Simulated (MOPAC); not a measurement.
**SiN4H8 (SMILES N[Si](N)(N)N): AM1**

What is the vertical ionisation energy of SiN4H8 at AM1? 

The results are computed with MOPAC 23.2.5.

5 further runs of the same task are left out: 5 set aside as unsound or not needed.

## (1) The structure to begin with

SiN4H8: 13 atoms, total charge 0, spin state singlet. SMILES: `N[Si](N)(N)N`. Geometry: optimised at AM1. This is one conformer, not always the lowest.

Bond lengths: N1–Si2 1.712 Å, Si2–N3 1.712 Å, Si2–N4 1.712 Å, Si2–N5 1.712 Å, N1–H6 0.983 Å, N1–H7 0.983 Å, N3–H8 0.983 Å, N3–H9 0.983 Å, N4–H10 0.983 Å, N4–H11 0.983 Å, N5–H12 0.983 Å, N5–H13 0.983 Å. Some angles: N1–Si2–N3 109.6°, N1–Si2–N4 109.2°, N1–Si2–N5 109.6°, N3–Si2–N4 109.6°, N3–Si2–N5 109.2°, N4–Si2–N5 109.6°, Si2–N1–H6 124.1°, Si2–N1–H7 124.2°, Si2–N3–H8 124.1°, Si2–N3–H9 124.2°.

## (2) Vibrational wavenumbers at AM1

Contents of h8n4si.mop:

```
AM1 FORCE THERMO THREADS=1 AUX(PRECISION=6)
H8N4Si

N -0.779395 1 1.493478 1 -0.298710 1
Si 0.000949 1 -0.000601 1 -0.001212 1
N -1.025514 1 -1.010081 1 0.924480 1
N 0.355891 1 -0.758412 1 -1.494324 1
N 1.452701 1 0.272203 1 0.863453 1
H -1.578504 1 1.802736 1 0.183265 1
H -0.498485 1 2.135028 1 -0.988365 1
H -1.516037 1 -1.779689 1 0.559069 1
H -1.178364 1 -0.905307 1 1.889765 1
H -0.264731 1 -0.795479 1 -2.255590 1
H 1.214449 1 -1.189646 1 -1.702599 1
H 1.945530 1 -0.426304 1 1.348589 1
H 1.882680 1 1.151653 1 0.954110 1
```

Command:

```console
$ mopac h8n4si.mop
```

h8n4si.out:

```text
MOPAC v23.2.5
AM1 CALCULATION RESULTS
[...]
           Empirical Formula: H8 N4 Si  =    13 atoms
      MOLECULAR POINT GROUP   :   S4
[...]
 DIPOLE           X         Y         Z       TOTAL
 POINT-CHG.    -0.002     0.001     0.001     0.002
 HYBRID         0.001    -0.000     0.002     0.002
 SUM           -0.001     0.001     0.003     0.003
          GRADIENT NORM =   0.12133
[...]
          ZERO POINT ENERGY      68.969 KCAL/MOL
[...]
 FREQUENCY           213.88         N  3 -- H  9         +17.6% ( 92.1%)      0.7%
[...]
 FREQUENCY           234.10         N  1 -- H  6         +12.3% ( 75.9%)      1.0%
[...]
 FREQUENCY          3569.51         N  1 -- H  6         +15.0% ( 39.7%)     98.3%
[...]
 FREQUENCY          3629.07         N  5 -- H 12         +17.3% ( 41.0%)     98.9%
[...]
 FREQUENCY          3629.18         N  3 -- H  9         +19.8% ( 43.7%)     98.4%
[...]
 FREQUENCY          3630.37         N  1 -- H  7         +15.6% ( 38.8%)     98.3%
[...]
   TEMP. (K)   PARTITION FUNCTION   H.O.F.    ENTHALPY  HEAT CAPACITY ENTROPY
                                   KCAL/MOL   CAL/MOLE    CAL/K/MOL  CAL/K/MOL
 298.00  VIB.     0.1989D+02                  3082.9671    23.0093    16.2879
         ROT.     0.6357D+05                   888.2803     2.9808    24.9591
         INT.     0.1264D+07                  3971.2474    25.9901    41.2469
         TRA.     0.8556D+27                  1480.4672     4.9680    39.4729
         TOT.                     -105.642    5451.7146    30.9581    80.7198
 200.00  VIB.     0.3963D+01                  1191.5758    15.2717     8.6942
         ROT.     0.3495D+05                   596.1613     2.9808    23.7704
[...]
           FORCE CONSTANT IN CARTESIAN COORDINATES (Millidynes/A)
    ATOM   CHEMICAL       X               Y               Z
   NUMBER   SYMBOL  FORCE CONSTANT  FORCE CONSTANT  FORCE CONSTANT
      1       N       10.881509        9.553410        1.988034
      2      Si        7.378987        7.362141        7.390188
      3       N        2.944278        9.518130        9.960544
      4       N        6.316502        5.683389       10.423061
      5       N        9.838901        4.475001        8.109049
      6       H        2.930379        4.974785        0.467046
      7       H        2.950133        4.899522        0.537082
      8       H        1.216219        2.187606        4.968385
      9       H        0.286784        2.941674        5.158279
     10       H        1.694635        0.677444        6.014658
[...]
 * JOB ENDED NORMALLY *
[...]
```

Wall time 0.18 s (1 thread of AMD EPYC 7R43 (Zen 3), shared host).

## (3) The doublet cation: the energy at AM1

Contents of job.mop:

```
AM1 DISP UHF CHARGE=1 1SCF THREADS=1 AUX(PRECISION=6)
H8N4Si, AM1

N     -0.779395 1     1.493478 1    -0.298710 1
Si     0.000949 1    -0.000601 1    -0.001212 1
N     -1.025514 1    -1.010081 1     0.924480 1
N      0.355891 1    -0.758412 1    -1.494324 1
N      1.452701 1     0.272203 1     0.863453 1
H     -1.578504 1     1.802736 1     0.183265 1
H     -0.498485 1     2.135028 1    -0.988365 1
H     -1.516037 1    -1.779689 1     0.559069 1
H     -1.178364 1    -0.905307 1     1.889765 1
H     -0.264731 1    -0.795479 1    -2.255590 1
H      1.214449 1    -1.189646 1    -1.702599 1
H      1.945530 1    -0.426304 1     1.348589 1
H      1.882680 1     1.151653 1     0.954110 1
```

Command:

```console
$ mopac job.mop
```

job.out, cut to the lines that bear on the results:

```text
MOPAC v23.2.5
AM1 CALCULATION RESULTS
[...]
           Empirical Formula: H8 N4 Si  =    13 atoms
      MOLECULAR POINT GROUP   :   S4
[...]
     SCF FIELD WAS ACHIEVED
[...]
                              SUM =         96.03342 KCAL/MOL = FINAL HEAT OF FORMATION
          TOTAL ENERGY            =      -1018.01539 EV
          ELECTRONIC ENERGY       =      -3521.97150 EV
          CORE-CORE REPULSION     =       2503.95611 EV
          COSMO AREA              =        122.51 SQUARE ANGSTROMS
          COSMO VOLUME            =        110.10 CUBIC ANGSTROMS
          IONIZATION POTENTIAL    =         14.347734 EV
          ALPHA SOMO LUMO (EV)    =        -14.348 -4.609
          BETA  SOMO LUMO (EV)    =        -14.422 -7.875
          NO. OF ALPHA ELECTRONS  =         16
          NO. OF BETA  ELECTRONS  =         15
          MOLECULAR WEIGHT        =         92.1755         POINT GROUP:  S4
[...]
                             CARTESIAN COORDINATES
   1    N       -0.779395000     1.493478000    -0.298710000
[...]
              NET ATOMIC CHARGES AND DIPOLE CONTRIBUTIONS
  ATOM NO.   TYPE          CHARGE      No. of ELECS.   s-Pop       p-Pop
    1          N          -0.745861        5.7459     1.51787     4.22799
    2         Si           1.626216        2.3738     0.69148     1.68231
    3          N          -0.752453        5.7525     1.51198     4.24047
    4          N          -0.755060        5.7551     1.50645     4.24861
    5          N          -0.195202        5.1952     1.58830     3.60690
    6          H           0.222098        0.7779     0.77790
    7          H           0.213944        0.7861     0.78606
    8          H           0.233483        0.7665     0.76652
    9          H           0.202495        0.7975     0.79751
   10          H           0.236319        0.7637     0.76368
   11          H           0.201852        0.7981     0.79815
   12          H           0.255747        0.7443     0.74425
[...]
 DIPOLE           X         Y         Z       TOTAL
 POINT-CHG.     4.392     0.873     2.601     5.179
 HYBRID         0.279     0.129     0.182     0.357
 SUM            4.671     1.002     2.783     5.529
[...]
                    (S**2)  =    0.760089
[...]
 * JOB ENDED NORMALLY *
[...]
```

It took 0.06 s on 1 thread of AMD EPYC 7R43 (Zen 3), shared host.

## (4) Outcome

Level: AM1.

| quantity | value |
| --- | --- |
| run 2, AM1: heat of formation | -105.6 kcal/mol |
| doublet cation: total energy | -37.41138 Eh |
| doublet cation: HOMO energy (over α and β) | -14.35 eV |
| doublet cation: LUMO energy (over α and β) | -7.88 eV |
| doublet cation: heat of formation | 96.0 kcal/mol |
| doublet cation: ⟨S²⟩ | 0.760 |
| vertical ionisation energy (to the doublet cation) | 8.745 eV |

**Reading.** Removing an electron at fixed nuclei costs 8.75 eV (202 kcal/mol).
